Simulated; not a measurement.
# HfO2 (fluorite type): the dielectric function from several functionals, part 3 of 3

How does HfO2 (fluorite type) absorb light if electrons and holes don't interact? Plan: HSE06 for the gap; optics with PBE on 6×6×6; optics with r2SCAN on 6×6×6; optics with PBE and scissors to the HSE06 gap on 6×6×6; optics with PBE with spin-orbit coupling on 6×6×6.

Plane waves, PAW; no local fields, no excitons; no spin-orbit coupling unless a run is so named.

### 5 Optics, PBE + 1.61 eV scissors

The scissors of 1.606 eV comes from the difference of HSE06 and PBE direct gaps in separate runs.

input.yaml

```yaml
crystal:
  lattice:
    - [0.0, 2.5291823194, 2.5291823194]
    - [2.5291823194, 0.0, 2.5291823194]
    - [2.5291823194, 2.5291823194, 0.0]
  atoms:
    - { symbol: Hf, position: [0.0, 0.0, 0.0] }
    - { symbol: O, position: [0.25, 0.25, 0.25] }
    - { symbol: O, position: [0.75, 0.75, 0.75] }
kpoints:
  mp_grid: { grid: [6, 6, 6] }
hamiltonian:
  xc: pbe
scf:
  occupations: { method: fixed }
output:
  optics:
    e_range: [0, 18]
    de: 0.05
    sigma: 0.1
    bands: { spectra_wanted_up_to: 18 }
    scissors: 1.606
  write_density: true
  write_potential: true
  elf: true
  volumetric_format: npy
```

Started as:

```bash
dft run input.yaml --threads 4 --pin off --max-ram 3686MiB --backend cpu --events-out ev --progress --plain --runs-dir out
```

Standard output:

```text
Warning: RAYON_NUM_THREADS=4 ignored (pool sized by the plan → 4); use --threads N
Engine: dft, aarch64-unknown-linux-gnu
Pseudopotentials: kind: paw
Pseudopotential: Hf, paw, valence charge 26, recommended cutoff 420 eV (normal), Hf.paw
Pseudopotential: O, paw, valence charge 6, recommended cutoff 420 eV (normal), O.paw
Functional definition: PBE
  parameter kappa = 0.804
  parameter beta = 0.06672455060314922
  exchange = pbe_x(kappa = kappa, mu = beta*pi^2/3)
  correlation = pbe_c(beta = beta)
Crystal: 3 atoms, lattice volume = 32.357 Å³
Basis set: ecut = 420 eV, 609 PW (Γ)
Bands: 23, of which v1, the nominal top of the filled ones, is band 19 counted from 1 (18 counted from 0)
Symmetry: 48 space group operations
Space group: Fm-3m (ITA 225), of the structure as read, at distance tolerance 3.2e-5 Å
k-points: 16 of 216
Non-local potential: Hf, projectors of the file, l = 0: 3, l = 1: 2, l = 2: 2, l = 3: 3
Non-local potential: O, projectors of the file, l = 0: 2, l = 1: 2, l = 2: 1
PAW form: soft (Blöchl's): semilocal exchange-correlation on the pseudo side does not see the compensation charge
PAW one-centre angular grid: Hf, 590 points (default); XC on 64 Gauss nodes
PAW one-centre angular grid: O, 110 points (default); XC on 64 Gauss nodes
Initial density: superposition of atomic densities (neutral atoms: chi_scale 0, normalization atom), corrected by the library's trained network
Initial wavefunctions: pseudopotential atomic-orbital guess
Functional: x = pbe(κ = 0.804, μ = 0.2195149727645171), c = pbe(β = 0.06672455060314922)
SCF iter   1: F=—  HF=-16861.395300 eV  |F-HF|=—  |Δ(HF+E_count)|=         —  Δρ=2.46e-3  dr2=1.37e-3  ethr=1.77e-3  ⟨swp⟩=4.1  Hψ=1201  notcnv=0  defer=32
preconditioner: auto → none  [insulator: Δε(μ)=3.820 eV  Ē_g=18.316 eV  n_scr=14 (ndim 8)  ℏωp=39.2 eV  f_vac=0.062  ε∞_Penn≈5.6]
SCF iter   2: F=—  HF=-16861.396260 eV  |F-HF|=—  |Δ(HF+E_count)|=   9.59e-4  Δρ=1.81e-3  dr2=7.08e-4  ethr=3.60e-6  ⟨swp⟩=2.0  Hψ=793  notcnv=0  defer=32
SCF iter   3: F=—  HF=-16861.396215 eV  |F-HF|=—  |Δ(HF+E_count)|=   4.43e-5  Δρ=7.20e-4  dr2=6.71e-5  ethr=1.86e-6  ⟨swp⟩=2.0  Hψ=599  notcnv=0  defer=32
SCF iter   4: F=—  HF=-16861.396403 eV  |F-HF|=—  |Δ(HF+E_count)|=   1.88e-4  Δρ=8.51e-5  dr2=1.71e-6  ethr=1.76e-7  ⟨swp⟩=2.0  Hψ=647  notcnv=0  defer=28
SCF iter   5: F=—  HF=-16861.396397 eV  |F-HF|=—  |Δ(HF+E_count)|=   6.03e-6  Δρ=5.20e-5  dr2=5.95e-7  ethr=4.50e-9  ⟨swp⟩=2.0  Hψ=648  notcnv=0
SCF iter   6: F=—  HF=-16861.396397 eV  |F-HF|=—  |Δ(HF+E_count)|=   9.61e-8  Δρ=2.65e-5  dr2=1.19e-7  ethr=1.56e-9  ⟨swp⟩=2.4  Hψ=516  notcnv=0
SCF iter   7: F=—  HF=-16861.396397 eV  |F-HF|=—  |Δ(HF+E_count)|=   2.27e-8  Δρ=9.53e-6  dr2=2.46e-8  ethr=3.13e-10  ⟨swp⟩=2.0  Hψ=652  notcnv=0
SCF iter   8: F=—  HF=-16861.396397 eV  |F-HF|=—  |Δ(HF+E_count)|=   5.65e-9  Δρ=3.69e-6  dr2=3.59e-9  ethr=6.46e-11  ⟨swp⟩=2.0  Hψ=398  notcnv=0
SCF iter   9: F=—  HF=-16861.396397 eV  |F-HF|=—  |Δ(HF+E_count)|=  9.64e-10  Δρ=4.10e-7  dr2=4.40e-11  ethr=9.43e-12  ⟨swp⟩=2.5  Hψ=628  notcnv=0
SCF iter  10: F=-16861.396397 eV  HF=-16861.396397 eV  |F-HF|=3.64e-12  |Δ(HF+E_count)|=  1.46e-11  Δρ=2.65e-8  dr2=1.86e-13  ethr=1.00e-12  ⟨swp⟩=4.9  Hψ=1307  notcnv=0
SCF 1 converged in 10 iterations: F = -16861.396397 eV  dr2 = 1.86e-13
NSCF: frozen V_eff on 16 k-points
Optics k sum: 0 of 16 k-points
[...]
NSCF: frozen V_eff on 1 k-points
NSCF: frozen V_eff on 1 k-points
output.optics: what the bands over the 35 summed would add to eps1, eps2 and the energy-loss function is held between a lower and an upper bound (8 Lanczos steps). eps1, eps2 and their loss function (loss_summed_bands) are given on every row as the summed bands alone make them. Along an axis, on a row where the two bounds hold the loss function to about 1 % of the greater of itself and 0.5 % of |1/eps|, its cell (loss_completed) is given, with the completed eps1 and eps2 that it is formed of (a cell that is left empty reads nan in the table and null in the record). The two bounds hold it so along every axis on all 361 rows up to 18.000 eV. The run works to bound the rows up to 18.000 eV and no higher ones: a peak of the loss function over that energy may be left empty with no warning. To have the run work for it, set output.optics.bands.spectra_wanted_up_to to a higher energy. perfect_screening_sum, loss_f_sum_n_eff and, beside carriers, perfect_screening_limit are those of loss_summed_bands: over the bounded function the two sums would run over rows that are not all bounded, and lack what the bands left out lay past the top of the energy grid. Bounded is said of the bands left out alone, which are those that the basis at basis.ecutwfc holds: it says nothing of that cutoff, of the k-point mesh, of what the sum inside its cells errs by (eps2_relative_error), of the factors of all_electron_strengths, nor of how far the SCF is converged. The bands left out are taken at the k-points, and what their mean over the points' cells stands off that by is in neither bound: the run's estimate of it, which the test of a row counts in, is 0.11 % of |eps| at the most among the values given; where the mean stood off by over 0.5 % the points' spread read 0.1 to 3 times that
SCF converged after 10 iterations
Free energy (F): -16861.396397 eV
Harris-Foulkes:  -16861.396397 eV  (|F-HF|=3.64e-12)
Internal energy: -16861.396397 eV  (E = F + TS)
E sigma→0 (E₀):  -16861.396397 eV
Fermi energy:    16.200046 eV
--- Per-component energies (eV) ---
  E_band       = 59.430372
  E_kinetic    = 772.957646
  E_local      = -5715.824566  (includes V_loc(G=0)·N_el)
  E_nonlocal   = -1147.135399
  E_hartree    = 2624.969447
  E_xc         = -448.171849
  E_vxc        = -455.391957  (∫ρ·V_xc dr)
  E_paw        = -7242.918360  (= ΣΔE_a)
  E_vpaw       = 1354.880776  (= ΣTr[D̂ρ^β])
  E_aug_tail   = 0.005006  (compensation charges beyond the density's cutoff)
  E_ewald      = -5705.278322
  E_smearing   = -0.000000  (= −TS)
  E_closure    = 0.000000  (closes the sum)
  Σ components = -16861.396397   (vs F -16861.396397, Δ=0.00e0)
--- Band table (eV; the first three rows and the last of 16) ---
  k-point 0: bands = ["-44.8010", "-13.3427", "-13.3427", "-13.3427", "-2.6201", "0.2654", "5.3128", "5.3128", "5.3128", "5.3812", "5.3812", "5.3812", "5.5922", "10.7616", "10.7616", "10.7616", "15.5797", "15.5797", "15.5797", "20.0976", "20.0976", "22.0372", "26.7186"]
  k-point 1: bands = ["-44.7973", "-13.4642", "-13.3560", "-13.3560", "-2.2623", "0.0256", "5.3184", "5.3184", "5.3201", "5.3714", "5.3714", "5.3815", "5.5156", "11.0281", "11.0281", "11.5010", "14.8271", "15.1136", "15.1136", "20.5544", "20.5544", "22.9763", "25.6668"]
  k-point 2: bands = ["-44.7900", "-13.6928", "-13.3822", "-13.3822", "-1.6028", "-0.3068", "5.3246", "5.3246", "5.3406", "5.3596", "5.3596", "5.3820", "5.4204", "11.5615", "11.5615", "12.8636", "13.6317", "14.5084", "14.5084", "20.9208", "20.9208", "23.1035", "25.7554"]
  k-point 15: bands = ["-44.7814", "-13.7418", "-13.5644", "-13.4743", "-0.7647", "-0.5540", "5.3370", "5.3409", "5.3435", "5.3476", "5.3504", "5.3613", "5.3846", "10.2588", "11.7613", "13.1371", "14.0802", "14.7059", "16.0460", "20.6823", "21.5890", "23.0779", "23.7482"]
```

Wall time 4.3 s (4 threads of Arm Neoverse V1, shared host); peak memory 0.53 GiB.

optics.tsv begins:

```
# eps_inf(xx yy zz) = 4.811386 4.811386 4.811386
# eps_inf_bands = all
# eps_inf_summed_bands(xx yy zz) = 4.698857 4.698857 4.698857
# eps_inf_completed(xx yy zz) = 4.811386 4.811386 4.811386
# eps2_relative_error = 0.0060
# eps_inf_relative_error = 0.0038
# f_sum_n_eff(xx yy zz) = 18.424689 18.424689 18.424689 of n_electrons = 38.000000
# n_bands = 35
# n_bands_set_by = photon_energy
# valid_up_to_ev = 29.381473
# least_direct_gap_ev = 3.803369e0 at k(fractional) = 0.000000 -0.500000 -0.500000, k_point = 12, channel = 0, bands = 18 19 (counted from 0)
```

The dielectric function from optics.tsv (isotropic), one row in 16 (narrow peaks fall between the rows):

```
E (eV)  ε₂ xx  ε₁ xx
  5.85   0.01   7.49
  6.65   3.66   8.57
  7.45   3.54   6.99
  8.25   4.65   7.35
  9.05   6.60   7.83
  9.85   9.21   3.76
 10.65   9.73   0.75
 11.45   6.62  -3.24
 12.25   3.78  -1.54
 13.05   3.45  -1.11
 13.85   3.07  -2.14
 14.65   1.37  -1.16
 15.45   1.24  -0.06
 16.25   1.32   0.25
 17.05   1.78  -0.39
 17.85   0.81  -0.11
```

Tallest peaks of ε₂: 9.9 at 9.75 eV, 10.6 at 10.50 eV, 11.8 at 11.00 eV.

### 6 Optics, PBE with spin-orbit coupling

Changes to input.yaml since step 5:

```diff
@@ -15,12 +15,7 @@
   occupations: { method: fixed }
+  n_extra_bands: 28
+magnetization:
+  noncollinear: true
+  spin_orbit: true
 output:
-  optics:
-    e_range: [0, 18]
-    de: 0.05
-    sigma: 0.1
-    bands: { spectra_wanted_up_to: 18 }
-    scissors: 1.606
-  write_density: true
-  write_potential: true
-  elf: true
-  volumetric_format: npy
+  optics: { e_range: [0, 18], de: 0.05, sigma: 0.1, bands: scf }
```

Started as:

```bash
dft run input.yaml --threads 4 --pin off --max-ram 3686MiB --backend cpu --events-out ev --progress --plain --runs-dir out
```

Standard output:

```text
Warning: RAYON_NUM_THREADS=4 ignored (pool sized by the plan → 4); use --threads N
scf.n_extra_bands = 28 over 38 filled bands (N_el = 38.0): the run solves 66 bands
[... 1 set-up line as earlier in the session ...]
Pseudopotentials: kind: paw_fr
Pseudopotential: Hf, paw_fr, valence charge 26, recommended cutoff 420 eV (normal), Hf.paw#standard-fr
Pseudopotential: O, paw_fr, valence charge 6, recommended cutoff 420 eV (normal), O.paw#standard-fr
[... 5 set-up lines as earlier in the session ...]
non-collinear run that drives no moment, with spin-orbit: no starting moment large enough to seed its density (crystal.atoms[].spin), no starting occupations that ask for one, no magnetisation constraint and no magnetic field, so the semilocal B_xc is pinned to zero
Crystal: 3 atoms, lattice volume = 32.357 Å³
Basis set: ecut = 420 eV, 609 PW (Γ)
Bands: 66, of which v1, the nominal top of the filled ones, is band 38 counted from 1 (37 counted from 0)
Symmetry: 48 space group operations + 48 with time reversal
Magnetic group: BNS 225.117 (UNI 1619), of the structure as read, at distance tolerance 3.2e-5 Å
k-points: 16 of 216
Projection manifold: j_resolved (fully-relativistic pseudo-atomic orbitals)
Non-local potential: Hf, projectors of the file, l = 0: 3, l = 1: 4, l = 2: 4, l = 3: 6
Non-local potential: O, projectors of the file, l = 0: 2, l = 1: 4, l = 2: 2
[... 3 set-up lines as earlier in the session ...]
Initial density: superposition of atomic densities (chi_scale 0.1, normalization cell, long waves kept (reshape's long-wave potential 0.00 eV rms))
[... 2 set-up lines as earlier in the session ...]
SCF iter   1: F=—  HF=-16880.445145 eV  |F-HF|=—  |Δ(HF+E_count)|=         —  Δρ=8.02e-2  dr2=1.60e0  dr2_m=0.00e0 (ungated)  ethr=3.10e-3  |M|=0.00e0 ∫|m|=0.00e0 μB  |m|>n=0.0e0 m-floor=0.0e0 τ_xc=0.0e0  β_m=0.30  ⟨swp⟩=4.2  Hψ=2472  notcnv=0  defer=384
preconditioner: auto → none  [insulator: Δε(μ)=3.171 eV  Ē_g=28.038 eV  n_scr=14 (ndim 8)  ℏωp=39.2 eV  f_vac=0.001  ε∞_Penn≈3.0]
SCF iter   2: F=—  HF=-16880.056255 eV  |F-HF|=—  |Δ(HF+E_count)|=   3.89e-1  Δρ=4.54e-2  dr2=4.50e-1  dr2_m=0.00e0 (ungated)  ethr=3.10e-3  |M|=0.00e0 ∫|m|=0.00e0 μB  |m|>n=0.0e0 m-floor=0.0e0 τ_xc=0.0e0  β_m=0.42  ⟨swp⟩=2.2  Hψ=693  notcnv=0  defer=384
SCF iter   3: F=—  HF=-16880.002033 eV  |F-HF|=—  |Δ(HF+E_count)|=   5.42e-2  Δρ=2.42e-2  dr2=8.87e-2  dr2_m=0.00e0 (ungated)  ethr=1.18e-3  |M|=0.00e0 ∫|m|=0.00e0 μB  |m|>n=0.0e0 m-floor=0.0e0 τ_xc=0.0e0  β_m=0.42  ⟨swp⟩=2.1  Hψ=611  notcnv=0  defer=384
SCF iter   4: F=—  HF=-16880.006412 eV  |F-HF|=—  |Δ(HF+E_count)|=   4.38e-3  Δρ=6.82e-3  dr2=6.33e-3  dr2_m=0.00e0 (ungated)  ethr=2.33e-4  |M|=0.00e0 ∫|m|=0.00e0 μB  |m|>n=0.0e0 m-floor=0.0e0 τ_xc=0.0e0  β_m=0.56  ⟨swp⟩=2.1  Hψ=676  notcnv=0  defer=384
SCF iter   5: F=—  HF=-16880.010576 eV  |F-HF|=—  |Δ(HF+E_count)|=   4.16e-3  Δρ=2.19e-3  dr2=5.88e-4  dr2_m=0.00e0 (ungated)  ethr=1.67e-5  |M|=0.00e0 ∫|m|=0.00e0 μB  |m|>n=0.0e0 m-floor=0.0e0 τ_xc=0.0e0  β_m=0.60  ⟨swp⟩=2.0  Hψ=675  notcnv=0  defer=384
SCF iter   6: F=—  HF=-16880.010727 eV  |F-HF|=—  |Δ(HF+E_count)|=   1.51e-4  Δρ=1.71e-4  dr2=2.69e-6  dr2_m=0.00e0 (ungated)  ethr=1.55e-6  |M|=0.00e0 ∫|m|=0.00e0 μB  |m|>n=0.0e0 m-floor=0.0e0 τ_xc=0.0e0  β_m=0.65  ⟨swp⟩=2.0  Hψ=643  notcnv=0  defer=384
SCF iter   7: F=—  HF=-16880.010730 eV  |F-HF|=—  |Δ(HF+E_count)|=   2.60e-6  Δρ=4.20e-5  dr2=1.84e-7  dr2_m=0.00e0 (ungated)  ethr=7.09e-9  |M|=0.00e0 ∫|m|=0.00e0 μB  |m|>n=0.0e0 m-floor=0.0e0 τ_xc=0.0e0  β_m=0.74  ⟨swp⟩=2.0  Hψ=817  notcnv=0  defer=378
SCF iter   8: F=—  HF=-16880.010730 eV  |F-HF|=—  |Δ(HF+E_count)|=   2.08e-7  Δρ=3.48e-6  dr2=1.51e-9  dr2_m=0.00e0 (ungated)  ethr=4.83e-10  |M|=0.00e0 ∫|m|=0.00e0 μB  |m|>n=0.0e0 m-floor=0.0e0 τ_xc=0.0e0  β_m=0.87  ⟨swp⟩=2.4  Hψ=648  notcnv=0  defer=378
SCF iter   9: F=—  HF=-16880.010730 eV  |F-HF|=—  |Δ(HF+E_count)|=   5.48e-9  Δρ=4.40e-7  dr2=3.43e-11  dr2_m=0.00e0 (ungated)  ethr=3.96e-12  |M|=0.00e0 ∫|m|=0.00e0 μB  |m|>n=0.0e0 m-floor=0.0e0 τ_xc=0.0e0  β_m=0.88  ⟨swp⟩=2.2  Hψ=647  notcnv=0  defer=378
SCF iter  10: F=-16880.010730 eV  HF=-16880.010730 eV  |F-HF|=3.64e-12  |Δ(HF+E_count)|=  1.09e-11  Δρ=3.36e-8  dr2=1.53e-13  dr2_m=0.00e0 (ungated)  ethr=1.00e-12  |M|=0.00e0 ∫|m|=0.00e0 μB  |m|>n=0.0e0 m-floor=0.0e0 τ_xc=0.0e0  ⟨swp⟩=10.9  Hψ=2957  notcnv=0
SCF 1 converged in 10 iterations: F = -16880.010730 eV  dr2 = 1.53e-13
Optics k sum: 0 of 16 k-points
[...]
SCF converged after 10 iterations
Magnetization: |M| = 0.0000 μB,  M = (+0.0000, +0.0000, +0.0000) μB
Absolute magnetization: 0.0000 μB (∫|m|)
  site 0: m = (+0.0000, +0.0000, +0.0000) μB, |m| = 0.0000 μB  (R = 0.90 Å)
  site 1: m = (+0.0000, +0.0000, +0.0000) μB, |m| = 0.0000 μB  (R = 0.90 Å)
  site 2: m = (+0.0000, +0.0000, +0.0000) μB, |m| = 0.0000 μB  (R = 0.90 Å)
Free energy (F): -16880.010730 eV
Harris-Foulkes:  -16880.010730 eV  (|F-HF|=3.64e-12)
Internal energy: -16880.010730 eV  (E = F + TS)
E sigma→0 (E₀):  -16880.010730 eV
Fermi energy:    16.200908 eV
--- Per-component energies (eV) ---
  E_band       = 59.425771
  E_kinetic    = 773.179802
  E_local      = -5715.068142  (includes V_loc(G=0)·N_el)
  E_nonlocal   = -1148.624917
  E_hartree    = 2624.875050
  E_xc         = -447.847431
  E_vxc        = -455.320550  (∫ρ·V_xc dr)
  E_paw        = -7261.251775  (= ΣΔE_a)
  E_vpaw       = 1355.504491  (= ΣTr[D̂ρ^β])
  E_aug_tail   = 0.005005  (compensation charges beyond the density's cutoff)
  E_ewald      = -5705.278322
  E_smearing   = -0.000000  (= −TS)
  E_closure    = 0.000000  (closes the sum)
  Σ components = -16880.010730   (vs F -16880.010730, Δ=0.00e0)
--- Band table (eV; the first three rows and the last of 16) ---
  k-point 0: bands = ["-44.6787", "-44.6787", "-18.9435", "-18.9435", "-11.1527", "-11.1527", "-11.1527", "-11.1527", "-2.6194", "-2.6194", "0.2637", "0.2637", "4.5062", "4.5062", "4.5062", "4.5062", "4.6383", "4.6383", "6.2116", "6.2116", "6.2627", "6.2627", "6.2627", "6.2627", "6.4088", "6.4088", "10.7486", "10.7486", "10.7486", "10.7486", "10.7904", "10.7904", "15.4724", "15.4724", "15.6283", "15.6283", "15.6283", "15.6283", "20.1050", "20.1050", "20.1050", "20.1050", "22.0426", "22.0426", "26.6167", "26.6167", "26.6167", "26.6167", "27.0207", "27.0207", "29.4900", "29.4900", "30.7397", "30.7397", "30.7397", "30.7397", "37.2393", "37.2393", "41.1831", "41.1831", "41.1831", "41.1831", "44.2379", "44.2379", "44.4848", "44.4848"]
  k-point 1: bands = ["-44.6750", "-44.6750", "-18.9664", "-18.9664", "-11.2750", "-11.2750", "-11.1700", "-11.1700", "-2.2518", "-2.2518", "0.0249", "0.0249", "4.5055", "4.5055", "4.5106", "4.5106", "4.6049", "4.6049", "6.2189", "6.2189", "6.2586", "6.2586", "6.2605", "6.2605", "6.3571", "6.3571", "11.0176", "11.0176", "11.0380", "11.0380", "11.5040", "11.5040", "14.8095", "14.8095", "15.0712", "15.0712", "15.1683", "15.1683", "20.5208", "20.5208", "20.5912", "20.5912", "22.9746", "22.9746", "25.6508", "25.6508", "26.1766", "26.1766", "26.4981", "26.4981", "29.4635", "29.4635", "30.9524", "30.9524", "31.6543", "31.6543", "39.3466", "39.3466", "39.9162", "39.9162", "39.9661", "39.9661", "42.9189", "42.9189", "43.2041", "43.2041"]
  k-point 2: bands = ["-44.6675", "-44.6675", "-19.0120", "-19.0120", "-11.4989", "-11.4989", "-11.2041", "-11.2041", "-1.5903", "-1.5903", "-0.2950", "-0.2950", "4.5046", "4.5046", "4.5207", "4.5207", "4.5599", "4.5599", "6.2341", "6.2341", "6.2538", "6.2538", "6.2566", "6.2566", "6.3003", "6.3003", "11.5427", "11.5427", "11.5804", "11.5804", "12.8528", "12.8528", "13.6308", "13.6308", "14.4239", "14.4239", "14.5992", "14.5992", "20.8099", "20.8099", "21.0159", "21.0159", "23.1369", "23.1369", "25.5968", "25.5968", "25.7955", "25.7955", "26.0058", "26.0058", "28.4431", "28.4431", "33.1112", "33.1112", "33.9660", "33.9660", "38.2734", "38.2734", "38.2959", "38.2959", "39.9137", "39.9137", "41.1642", "41.1642", "41.3987", "41.3987"]
  k-point 15: bands = ["-44.6589", "-44.6589", "-19.0630", "-19.0630", "-11.6131", "-11.6131", "-11.3852", "-11.3852", "-0.7998", "-0.7998", "-0.4830", "-0.4830", "4.5149", "4.5149", "4.5208", "4.5208", "4.5282", "4.5282", "6.2394", "6.2394", "6.2508", "6.2508", "6.2597", "6.2597", "6.2707", "6.2707", "10.2601", "10.2601", "11.7421", "11.7421", "13.1426", "13.1426", "14.0869", "14.0869", "14.7069", "14.7069", "16.0469", "16.0469", "20.6752", "20.6752", "21.5500", "21.5500", "23.1257", "23.1257", "23.7712", "23.7712", "24.6075", "24.6075", "29.3292", "29.3292", "30.5487", "30.5487", "30.9041", "30.9041", "33.0988", "33.0988", "35.0906", "35.0906", "36.3028", "36.3028", "37.6410", "37.6410", "40.3626", "40.3626", "42.6215", "42.6215"]
```

Run time: 34 s. Hardware: 4 threads of Arm Neoverse V1, shared host; peak memory 0.89 GiB.

optics.tsv begins:

```
# eps_inf(xx yy zz) = 5.326657 5.326657 5.326657
# eps_inf_bands = summed_by_request
# eps_inf_summed_bands(xx yy zz) = 5.326657 5.326657 5.326657
# eps2_relative_error = 0.0068
# eps_inf_relative_error = 0.0037
# f_sum_n_eff(xx yy zz) = 17.696197 17.696197 17.696197 of n_electrons = 38.000000
# n_bands = 66
# valid_up_to_ev = 24.332494
# least_direct_gap_ev = 3.806695e0 at k(fractional) = 0.000000 -0.500000 -0.500000, k_point = 12, channel = 0, bands = 37 38 (counted from 0)
```

The dielectric function from optics.tsv (isotropic), one row in 18 (narrow peaks fall between the rows):

```csv
E (eV),ε₂ xx,ε₁ xx
4.20,0.01,7.63
5.10,3.98,8.71
6.00,3.95,6.69
6.90,5.02,7.62
7.80,7.76,6.63
8.70,9.54,3.86
9.60,7.77,-2.58
10.50,3.98,-1.89
11.40,3.69,-0.83
12.30,2.95,-2.13
13.20,1.41,-0.87
14.10,1.41,0.24
15.00,1.69,-0.29
15.90,0.65,0.31
16.80,0.90,1.12
17.70,1.09,0.99
```

Tallest peaks of ε₂: 9.8 at 8.15 eV, 10.8 at 8.90 eV, 11.6 at 9.40 eV.

### 7 Comparison

```tsv
level	mesh	least direct gap on the mesh (eV)	ε∞	tallest peak of ε₂	time
PBE	6×6×6	3.80	5.48	11.7 at 9.40 eV	4.3 s
r2SCAN	6×6×6	4.30	4.97	11.2 at 9.95 eV	6.9 s
PBE + 1.61 eV scissors	6×6×6	5.41	4.81	11.8 at 11.00 eV	4.3 s
PBE with spin-orbit coupling	6×6×6	3.81	5.33	11.6 at 9.40 eV	34 s
```

### 8 Summary of results

What follows sums up all 3 parts.

| quantity | value |
| --- | --- |
| ε∞, PBE | 5.48 |
| ε∞, r2SCAN | 4.97 |
| ε∞, PBE + 1.61 eV scissors | 4.81 |
| ε∞, PBE with spin-orbit coupling | 5.33 |
| tallest peak of ε₂, PBE | 11.7 at 9.40 eV |
| tallest peak of ε₂, r2SCAN | 11.2 at 9.95 eV |
| tallest peak of ε₂, PBE + 1.61 eV scissors | 11.8 at 11.00 eV |
| tallest peak of ε₂, PBE with spin-orbit coupling | 11.6 at 9.40 eV |
| HSE06 direct gap | 5.41 eV |

In words: From PBE to PBE + 1.61 eV scissors the direct gap grows from 3.80 to 5.41 eV, and ε∞ goes from 5.48 to 4.81: a wider gap screens less. Spin-orbit coupling moves the direct gap by +0.00 eV; ε∞ doesn't compare between these two runs, as the bands summed differ. Local fields and excitons are left out: both change ε∞, and without excitons the onset lacks its lines.
